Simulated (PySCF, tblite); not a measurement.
# GeH₆HfO₇, a small molecule taken as a stand-in for a surface group (oxygen-backed Ge): NMR shifts, core binding energies and electronic excitations

What NMR shifts, core binding energies and electronic excitations should one expect for `[OH][Ge]([OH])([OH])[O][Hf]([OH])([OH])[OH]`?

Computed with tblite 0.8.0 and PySCF 2.14.0; each step states its level. No surroundings beyond the atoms listed, unless a continuum is named. Atoms count from 0, parts from 1.

## (1) Starting point

15 atoms, charge 0, multiplicity 1; geometry: distance geometry start.

## (2) Relaxing the cluster with GFN2-xTB

What the job is given:

```
{"job": {"kind": "relax", "xc": "GFN2-xTB", "basis": "xTB"}, "charge": 0, "multiplicity": 1}
O     -1.834100    -1.964548    -1.555151
Ge    -0.024036    -1.553281    -1.603568
O      0.286548    -0.174644    -2.822231
O      0.939574    -3.071425    -2.086377
O      0.527780    -1.008139     0.089241
Hf    -0.687764    -0.080966     1.520168
O     -2.153569     0.994600     0.533497
O      0.450626     1.178612     2.677405
O     -1.573456    -1.541788     2.705844
H     -2.402175    -1.875789    -0.770145
H      0.361801     0.780446    -2.601317
H      0.676456    -3.673941    -2.815776
H     -2.083986     1.430686    -0.317459
H      0.164113     2.043938     3.004319
H     -1.303761    -1.752772     3.604606
```

Level: GFN2-xTB geometry optimisation, gas phase.

Command:

```console
> OMP_NUM_THREADS=1 python cluster_run.py task.json out
```

One launch serves the whole session: the jobs run in the order shown.

The log of the run:

```text
step      E/eV     max force
  0    -955.89632    1.639
  1    -956.11266    1.406
  2    -956.80050    2.556
  3    -957.01208    1.344
  4    -957.17823    0.879
  5    -957.21892    0.579
  6    -957.28733    0.651
  7    -957.32329    0.520
  8    -957.35259    0.439
  9    -957.38081    0.433
 10    -957.40981    0.551
 11    -957.43398    0.527
 12    -957.45420    0.487
 13    -957.47273    0.506
 14    -957.49422    0.555
 15    -957.52559    0.644
 16    -957.56834    0.721
 17    -957.62008    0.697
 18    -957.66592    0.663
 19    -957.69794    0.711
 20    -957.72714    1.236
 21    -957.80117    0.873
 22    -957.93103    1.108
 23    -958.02989    1.245
 24    -958.10100    1.352
 25    -958.19088    1.040
 26    -958.26205    0.751
 27    -958.30263    0.740
 28    -958.34833    0.714
 29    -958.38571    0.539
 30    -958.40700    0.694
 31    -958.42577    0.381
 32    -958.44280    0.369
 33    -958.47355    0.461
 34    -958.49948    0.424
 35    -958.52712    0.374
 36    -958.54184    0.268
 37    -958.55038    0.200
 38    -958.55407    0.192
 39    -958.55659    0.197
 40    -958.55873    0.122
 41    -958.56146    0.131
 42    -958.56270    0.129
 43    -958.56424    0.081
 44    -958.56524    0.126
 45    -958.56666    0.153
 46    -958.56854    0.168
 47    -958.57082    0.176
 48    -958.57285    0.127
 49    -958.57425    0.088
 50    -958.57510    0.072
 51    -958.57580    0.096
 52    -958.57668    0.115
 53    -958.57759    0.085
 54    -958.57852    0.065
 55    -958.57896    0.057
 56    -958.57962    0.063
 57    -958.58024    0.074
 58    -958.58136    0.117
 59    -958.58265    0.131
 60    -958.58389    0.090
 61    -958.58487    0.100
 62    -958.58584    0.088
 63    -958.58651    0.092
 64    -958.58729    0.106
 65    -958.58770    0.088
 66    -958.58846    0.063
 67    -958.58890    0.062
 68    -958.58961    0.057
 69    -958.58998    0.059
 70    -958.59036    0.047
 71    -958.59081    0.059
 72    -958.59146    0.064
 73    -958.59213    0.063
 74    -958.59260    0.045
 75    -958.59294    0.056
 76    -958.59326    0.075
 77    -958.59397    0.089
 78    -958.59503    0.103
 79    -958.59619    0.077
 80    -958.59691    0.142
 81    -958.59788    0.113
 82    -958.59857    0.077
 83    -958.59957    0.102
 84    -958.60000    0.104
 85    -958.60066    0.078
 86    -958.60206    0.172
 87    -958.60313    0.112
 88    -958.60495    0.122
 89    -958.60565    0.446
 90    -958.60732    0.195
 91    -958.60827    0.076
 92    -958.60913    0.148
 93    -958.61030    0.245
 94    -958.61213    0.223
 95    -958.61450    0.193
 96    -958.61704    0.231
 97    -958.61899    0.426
 98    -958.62575    0.169
 99    -958.63248    0.275
100    -958.63650    0.434
101    -958.63633    0.438
102    -958.64369    0.125
103    -958.64670    0.258
104    -958.65037    0.298
105    -958.65494    0.107
106    -958.65711    0.163
107    -958.66028    0.154
108    -958.66326    0.127
109    -958.66398    0.401
110    -958.66697    0.201
111    -958.66857    0.071
112    -958.67073    0.103
113    -958.67239    0.112
114    -958.67438    0.129
115    -958.67684    0.150
116    -958.67895    0.178
117    -958.68092    0.152
118    -958.68260    0.117
119    -958.68533    0.123
120    -958.68688    0.131
121    -958.68997    0.119
122    -958.69157    0.169
123    -958.69250    0.096
124    -958.69314    0.074
125    -958.69438    0.087
126    -958.69558    0.093
127    -958.69753    0.124
128    -958.69942    0.163
129    -958.70122    0.108
130    -958.70250    0.089
131    -958.70328    0.085
132    -958.70359    0.165
133    -958.70443    0.085
134    -958.70523    0.059
135    -958.70626    0.082
136    -958.70718    0.094
137    -958.70808    0.082
138    -958.70924    0.063
139    -958.70997    0.058
140    -958.71064    0.067
141    -958.71111    0.114
142    -958.71170    0.066
143    -958.71216    0.043
144    -958.71263    0.047
145    -958.71295    0.051
146    -958.71323    0.039
147    -958.71335    0.028
148    -958.71343    0.022
149    -958.71354    0.030
150    -958.71372    0.040
151    -958.71398    0.051
152    -958.71429    0.044
153    -958.71457    0.038
154    -958.71476    0.033
155    -958.71488    0.035
156    -958.71498    0.034
157    -958.71507    0.028
158    -958.71514    0.024
159    -958.71519    0.021
160    -958.71523    0.017
161    -958.71529    0.018
162    -958.71535    0.025
163    -958.71544    0.033
164    -958.71553    0.034
165    -958.71561    0.026
166    -958.71566    0.025
167    -958.71569    0.026
168    -958.71572    0.025
169    -958.71576    0.021
170    -958.71580    0.021
171    -958.71584    0.020
172    -958.71589    0.017
173    -958.71594    0.018
174    -958.71599    0.020
175    -958.71604    0.020
176    -958.71609    0.016
177    -958.71613    0.012
178    -958.71615    0.010
179    -958.71617    0.008
180    -958.71618    0.009
181    -958.71619    0.010
182    -958.71621    0.012
183    -958.71622    0.010
184    -958.71623    0.010
185    -958.71625    0.009
186    -958.71627    0.010
187    -958.71629    0.011
188    -958.71630    0.012
189    -958.71632    0.010
190    -958.71633    0.008
191    -958.71635    0.010
192    -958.71637    0.010
193    -958.71638    0.011
194    -958.71639    0.011
195    -958.71640    0.011
196    -958.71642    0.010
197    -958.71643    0.010
198    -958.71644    0.008
```

Relaxation path:

| step | energy from step 0 (eV) | largest force (eV/Å) |
| --- | --- | --- |
| 0 | 0.0000 | 1.6385 |
| 8 | -1.4563 | 0.4391 |
| 16 | -1.6720 | 0.7214 |
| 24 | -2.2047 | 1.3511 |
| 32 | -2.5465 | 0.3695 |
| 40 | -2.6624 | 0.1226 |
| 48 | -2.6765 | 0.1268 |
| 56 | -2.6833 | 0.0631 |
| 64 | -2.6910 | 0.1063 |
| 72 | -2.6951 | 0.0638 |
| 80 | -2.7006 | 0.1422 |
| 88 | -2.7086 | 0.1219 |
| 96 | -2.7207 | 0.2313 |
| 104 | -2.7541 | 0.2982 |
| 112 | -2.7744 | 0.1027 |
| 120 | -2.7906 | 0.1305 |
| 128 | -2.8031 | 0.1633 |
| 136 | -2.8109 | 0.0935 |
| 144 | -2.8163 | 0.0469 |
| 152 | -2.8180 | 0.0437 |
| 160 | -2.8189 | 0.0177 |
| 168 | -2.8194 | 0.0249 |
| 176 | -2.8198 | 0.0162 |
| 184 | -2.8199 | 0.0093 |
| 192 | -2.8201 | 0.0095 |
| 198 | -2.8201 | 0.0077 |

Distances of close pairs at the start and the end, largest changes first:

| bond | before (Å) | after (Å) | change (Å) |
| --- | --- | --- | --- |
| O0–Hf5 | 3.784 | 2.320 | -1.464 |
| Ge1–Hf5 | 3.517 | 2.724 | -0.793 |
| Hf5–H12 | 2.759 | 2.342 | -0.417 |
| Hf5–H13 | 2.728 | 2.360 | -0.368 |
| Hf5–H14 | 2.742 | 2.387 | -0.355 |
| Hf5–O8 | 2.079 | 1.869 | -0.210 |
| Ge1–O4 | 1.862 | 1.673 | -0.189 |
| Hf5–O6 | 2.069 | 1.890 | -0.178 |

Bonds that formed: O0–Hf5.

## (3) Optimising the geometry at PBE0-D3(BJ)/def2-SVP

What the job is given:

```
{"job": {"xc": "PBE0", "basis": "def2-SVP", "d3": "d3bj", "grid": 2, "kind": "geom", "shake": 0.01}, "charge": 0, "multiplicity": 1}
O     -0.843857    -1.200202    -0.367069
Ge     0.723426    -0.692480    -1.161944
O      0.426741     0.517140    -2.369861
O      1.291142    -2.070536    -2.038106
O      1.512135    -0.236462     0.233453
Hf    -0.111537     0.335063     1.221585
O     -0.839424     1.585269     0.022956
O      0.790051     1.333553     2.541510
O     -1.546435    -0.234227     2.294253
H     -1.337034    -1.926548    -0.747393
H      0.108424     1.348613    -1.994795
H      1.529085    -1.912146    -2.932654
H     -1.819368     1.381530    -0.037927
H      1.624215     1.584918     2.204140
H     -1.518488     0.161142     3.146524
```

The log of the run:

```text
step   0  E = -2654.02999601  max force = 0.063926
step   1  E = -2654.06242041  max force = 0.017658
step   2  E = -2654.06786722  max force = 0.007801
step   3  E = -2654.07263506  max force = 0.011312
step   4  E = -2654.07562698  max force = 0.010688
step   5  E = -2654.07846228  max force = 0.009310
step   6  E = -2654.08011256  max force = 0.005187
step   7  E = -2654.08093873  max force = 0.003541
step   8  E = -2654.08153493  max force = 0.005165
step   9  E = -2654.08241457  max force = 0.006881
step  10  E = -2654.08337466  max force = 0.006762
step  11  E = -2654.08388202  max force = 0.010324
step  12  E = -2654.08439855  max force = 0.007285
step  13  E = -2654.08493591  max force = 0.004469
step  14  E = -2654.08592538  max force = 0.005518
step  15  E = -2654.08638564  max force = 0.004147
step  16  E = -2654.08689960  max force = 0.002759
step  17  E = -2654.08703839  max force = 0.005795
step  18  E = -2654.08729988  max force = 0.004294
step  19  E = -2654.08744613  max force = 0.002779
step  20  E = -2654.08758186  max force = 0.002089
step  21  E = -2654.08768458  max force = 0.002009
step  22  E = -2654.08775122  max force = 0.001899
step  23  E = -2654.08787813  max force = 0.002698
step  24  E = -2654.08804468  max force = 0.003855
step  25  E = -2654.08824182  max force = 0.004679
step  26  E = -2654.08838969  max force = 0.003274
step  27  E = -2654.08847142  max force = 0.001158
step  28  E = -2654.08849833  max force = 0.001028
step  29  E = -2654.08851510  max force = 0.000973
step  30  E = -2654.08853372  max force = 0.000832
step  31  E = -2654.08855529  max force = 0.001234
step  32  E = -2654.08858254  max force = 0.001445
step  33  E = -2654.08860940  max force = 0.001026
step  34  E = -2654.08862912  max force = 0.000875
step  35  E = -2654.08863880  max force = 0.000776
step  36  E = -2654.08864625  max force = 0.000778
step  37  E = -2654.08865533  max force = 0.000675
step  38  E = -2654.08866559  max force = 0.000574
step  39  E = -2654.08867464  max force = 0.000464
step  40  E = -2654.08868180  max force = 0.000472
step  41  E = -2654.08868667  max force = 0.000477
step  42  E = -2654.08869003  max force = 0.000531
step  43  E = -2654.08869188  max force = 0.000508
step  44  E = -2654.08869339  max force = 0.000508
step  45  E = -2654.08869497  max force = 0.000460
optimisation not converged
```

Run time: 27 min. Hardware: 1 thread of Arm Neoverse V1, shared host; peak memory 1.2 GiB.

Along the way: (not every step is listed)

| step | energy from step 0 (eV) | largest force component (eV/Å) |
| --- | --- | --- |
| 0 | 0.0000 | 3.2872 |
| 1 | -0.8823 | 0.9080 |
| 2 | -1.0305 | 0.4011 |
| 3 | -1.1603 | 0.5817 |
| 4 | -1.2417 | 0.5496 |
| 5 | -1.3188 | 0.4787 |
| 6 | -1.3637 | 0.2667 |
| 7 | -1.3862 | 0.1821 |
| 8 | -1.4024 | 0.2656 |
| 11 | -1.4663 | 0.5309 |
| 14 | -1.5219 | 0.2837 |
| 17 | -1.5522 | 0.2980 |
| 20 | -1.5670 | 0.1074 |
| 23 | -1.5751 | 0.1387 |
| 26 | -1.5890 | 0.1684 |
| 29 | -1.5924 | 0.0500 |
| 32 | -1.5942 | 0.0743 |
| 35 | -1.5958 | 0.0399 |
| 38 | -1.5965 | 0.0295 |
| 40 | -1.5969 | 0.0243 |
| 41 | -1.5971 | 0.0245 |
| 42 | -1.5971 | 0.0273 |
| 43 | -1.5972 | 0.0261 |
| 44 | -1.5972 | 0.0261 |
| 45 | -1.5973 | 0.0237 |

Close pairs (by a distance rule), those that changed most:

| bond | before (Å) | after (Å) | change (Å) |
| --- | --- | --- | --- |
| Hf5–H13 | 2.354 | 2.872 | +0.518 |
| Hf5–H12 | 2.366 | 2.857 | +0.491 |
| Ge1–Hf5 | 2.727 | 3.053 | +0.327 |
| Hf5–H14 | 2.391 | 2.703 | +0.313 |
| O0–Hf5 | 2.327 | 2.440 | +0.112 |
| Hf5–O8 | 1.880 | 1.973 | +0.093 |
| O4–Hf5 | 1.985 | 2.054 | +0.069 |
| Ge1–O4 | 1.666 | 1.729 | +0.062 |

The end geometry stands in the next job.

The optimisation stopped before it met its thresholds, so this geometry is not quite a stationary point, and what follows inherits that.

| at the end point | value |
| --- | --- |
| point group (found at 0.08 Å tolerance) | C1 |
| rotational constants (GHz, main isotopes) | 1.713, 0.447, 0.430 |
| dipole moment (D) | 0.61 |

## (4) Shielding tensors: PBE0/def2-SVP+pcSseg-1

What the job is given:

```
{"job": {"kind": "nmr", "xc": "PBE0", "basis": {"default": "pcSseg-1", "Hf": "def2-SVP"}}, "charge": 0, "multiplicity": 1}
O     -0.898733    -0.605951    -0.901584
Ge     0.844051    -0.565566    -1.393628
O      1.105093     0.155100    -2.968706
O      1.397856    -2.220036    -1.498626
O      1.292167     0.404494    -0.034711
Hf    -0.372538     0.601124     1.152368
O     -1.582799     1.991401     0.556923
O      0.424995     1.275134     2.771492
O     -1.198604    -1.074059     1.788538
H     -1.291857    -1.474350    -0.742093
H      1.140087     1.117998    -2.922024
H      1.934473    -2.369358    -2.285889
H     -2.386127     2.456376     0.336808
H      0.882710     1.714724     3.482977
H     -1.300919    -1.432157     2.672786
```

Level: GIAO PBE0/pcSseg-1 Hf:def2-SVP NMR shielding, scalar relativity only through core potentials, gas phase.

The log of the run:

```text
coarse grid: 67352 points
cycle   1  E = -2653.8008547860  dE = -1.223e+01  |g| = 2.050e+00  |ddm| = 8.225e+00
cycle   2  E = -2653.0480348760  dE =  7.528e-01  |g| = 2.920e+00  |ddm| = 3.123e+00
cycle   3  E = -2654.4538353164  dE = -1.406e+00  |g| = 3.723e-01  |ddm| = 2.044e+00
cycle   4  E = -2654.4761589344  dE = -2.232e-02  |g| = 1.704e-01  |ddm| = 3.423e-01
cycle   5  E = -2654.4807880217  dE = -4.629e-03  |g| = 5.619e-02  |ddm| = 1.207e-01
cycle   6  E = -2654.4814201001  dE = -6.321e-04  |g| = 1.271e-02  |ddm| = 4.746e-02
cycle   7  E = -2654.4814488480  dE = -2.875e-05  |g| = 4.660e-03  |ddm| = 1.062e-02
cycle   8  E = -2654.4814522224  dE = -3.374e-06  |g| = 8.261e-04  |ddm| = 2.915e-03
final grid: 139104 points
cycle   9  E = -2654.4816273889  dE = -5.924e-08  |g| = 1.120e-03  |ddm| = 1.910e-03
cycle  10  E = -2654.4816269243  dE =  4.646e-07  |g| = 1.958e-03  |ddm| = 1.891e-03
cycle  11  E = -2654.4816276178  dE = -6.935e-07  |g| = 2.499e-04  |ddm| = 1.198e-03
cycle  12  E = -2654.4816276297  dE = -1.189e-08  |g| = 4.422e-05  |ddm| = 1.983e-04
cycle  13  E = -2654.4816276300  dE = -3.015e-10  |g| = 1.171e-05  |ddm| = 2.981e-05
converged SCF energy = -2654.4816276300

GIAO shielding tensors (ppm)
atom      isotropic    diamagn.    paramagn.     s11        s22        s33       span
  0 O      254.154     400.460    -146.305    223.491    252.970    286.002     62.511
  1 Ge    1348.218    2759.154   -1410.936   1208.251   1407.436   1428.965    220.714
  2 O      280.366     394.800    -114.434    254.408    263.006    323.683     69.275
  3 O      290.102     390.447    -100.345    263.874    278.426    328.007     64.133
  4 O      105.441     402.993    -297.552     37.261     72.479    206.581    169.320
  5 Hf         nan         nan         nan        nan        nan        nan        nan
  6 O      175.832     392.376    -216.544     71.684    126.916    328.896    257.212
  7 O      170.092     392.221    -222.129     66.194    106.913    337.168    270.974
  8 O      147.971     392.028    -244.058    -21.444    145.691    319.664    341.108
  9 H       28.232      32.313      -4.081     20.624     23.145     40.928     20.305
 10 H       29.423      32.593      -3.170     20.271     24.516     43.481     23.210
 11 H       29.421      28.432       0.989     19.891     24.276     44.097     24.206
 12 H       28.785      31.521      -2.736     21.172     22.599     42.584     21.412
 13 H       28.983      31.396      -2.413     21.517     21.935     43.498     21.980
 14 H       27.241      30.731      -3.490     21.426     22.501     37.796     16.370
```

Run time: 55 s. Hardware: 1 thread of Arm Neoverse V1, shared host; peak memory 1.4 GiB.

Shifts follow as δ = σ(reference) − σ, with reference shieldings (ppm) from runs at the same level and on the same kind of geometry: ¹H TMS 31.27, ¹⁷O H2O 334.6, ⁷³Ge GeMe4 1330. The references are single molecules in the gas phase, so shifts against H2O, NH3, PH3, H3PO4 or CFCl3 are not on the usual liquid scales and can be off by tens of ppm.

| atoms | environment | σ (ppm) | δ (ppm) |
| --- | --- | --- | --- |
| H14 | hydrogen on an oxygen bonded to Hf | 27.24 | 4.03 |
| H9 | hydrogen on an oxygen bonded to Ge, Hf | 28.23 | 3.03 |
| H12 | hydrogen on an oxygen bonded to Hf | 28.79 | 2.48 |
| H13 | hydrogen on an oxygen bonded to Hf | 28.98 | 2.28 |
| H11 | hydrogen on an oxygen bonded to Ge | 29.42 | 1.85 |
| H10 | hydrogen on an oxygen bonded to Ge | 29.42 | 1.84 |
| O4 | oxygen bonded to Ge, Hf | 105.4 | 229.1 |
| O8 | oxygen bonded to Hf, H | 148.0 | 186.6 |
| O7 | oxygen bonded to Hf, H | 170.1 | 164.5 |
| O6 | oxygen bonded to Hf, H | 175.8 | 158.7 |
| O0 | oxygen bonded to Ge, Hf, H | 254.2 | 80.4 |
| O2 | oxygen bonded to Ge, H | 280.4 | 54.2 |
| O3 | oxygen bonded to Ge, H | 290.1 | 44.5 |
| Ge1 |  | 1348 | -18 |

Atoms past Kr carry core potentials, so their printed shieldings have no meaning and are left out of the table.

Charges from the same density, by scheme (e):

| atoms | Mulliken | ESP fit |
| --- | --- | --- |
| O0 | -0.70 | -0.79 |
| Ge1 | 1.58 | 1.22 |
| O2 | -0.62 | -0.73 |
| O3 | -0.62 | -0.72 |
| O4 | -0.83 | -0.76 |
| Hf5 | 1.45 | 1.84 |
| O6 | -0.60 | -0.94 |
| O7 | -0.59 | -0.99 |
| O8 | -0.63 | -0.94 |

Mayer bond orders: O0–Ge1 0.69, Ge1–O2 0.93, Ge1–O3 0.92, Ge1–O4 0.98, O4–Hf5 0.75, Hf5–O6 1.03, Hf5–O7 1.05, Hf5–O8 1.01, O0–Hf5 0.20.

With diffuse functions Mulliken charges and Mayer bond orders lose their meaning; the other schemes are steadier.

[end of part 1 of 2]
